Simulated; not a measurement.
# YIn: the cost of one run

Program: an electronic-structure code. Level of theory: DFT PBE, scalar-relativistic, plane waves, PAW. These are calculated values, not measurements.

1 further run of the same task is left out (set aside as unsound or not needed).

### 1 The starting structure

The structure is tetragonal, space group P4/mmm (No. 123). The conventional cell has a = 3.542 Å, b = 3.542 Å, c = 4.195 Å, α = 90.00°, β = 90.00°, γ = 90.00°. Y (site symmetry 4/mmm) has 8 In at 3.27 Å and 4 Y at 3.54 Å as nearest neighbours. In (site symmetry 4/mmm) has 8 Y at 3.27 Å and 4 In at 3.54 Å as nearest neighbours.

Structure file:

```
Y In
1.0
     3.54244    0.00000    0.00000
     0.00000    3.54244    0.00000
     0.00000    0.00000    4.19496
Y In
1 1
Direct
  0.00000 0.00000 0.00000
  0.50000 0.50000 0.50000
```

The structure comes from the Materials Project (structure only).

### 5 Setting up the map

The energy is mapped over two homogeneous strains (x along [1 0 0], y along [0 1 0], z along [0 0 1] of the conventional cell).

- engineering shear strain xy: 9 values from −8 to 8 %
- strain +e along x and -e along y: 9 values from −4 to 4 %

Nothing else is relaxed (symmetry fixes all fractional coordinates). Energies count from the relaxed crystal. Points are written as (first, second).

(The set-up runs are not shown.)

### 6 Grid point (0 %, −4 %)

Contents of input.yaml:

```yaml
crystal:
  lattice:
    - [3.3884444147, 0.0, 0.0]
    - [0.0, 3.6708147825, 0.0]
    - [0.0, 0.0, 4.2745246696]
  atoms:
    - { symbol: "Y", position: [0.0, 0.0, 0.0] }
    - { symbol: In, position: [0.5, 0.5, 0.5] }
basis:
  ecutwfc: 420
kpoints:
  mp_grid: { grid: [12, 12, 10] }
hamiltonian:
  xc: pbe
scf:
  occupations: { method: gaussian, width: 0.15 }
output:
  forces: true
  stress: true
  eigenvalues: true
```

The run is started by

```sh
dft run input.yaml --threads 1 --pin off --max-ram 2048MiB --backend cpu --events-out ev --progress --plain --runs-dir out
```

**Question.** How long does this run take on 1 thread of Arm Neoverse V1, shared host, and how much memory does it need?

About 12 s, with a peak of 0.48 GiB.
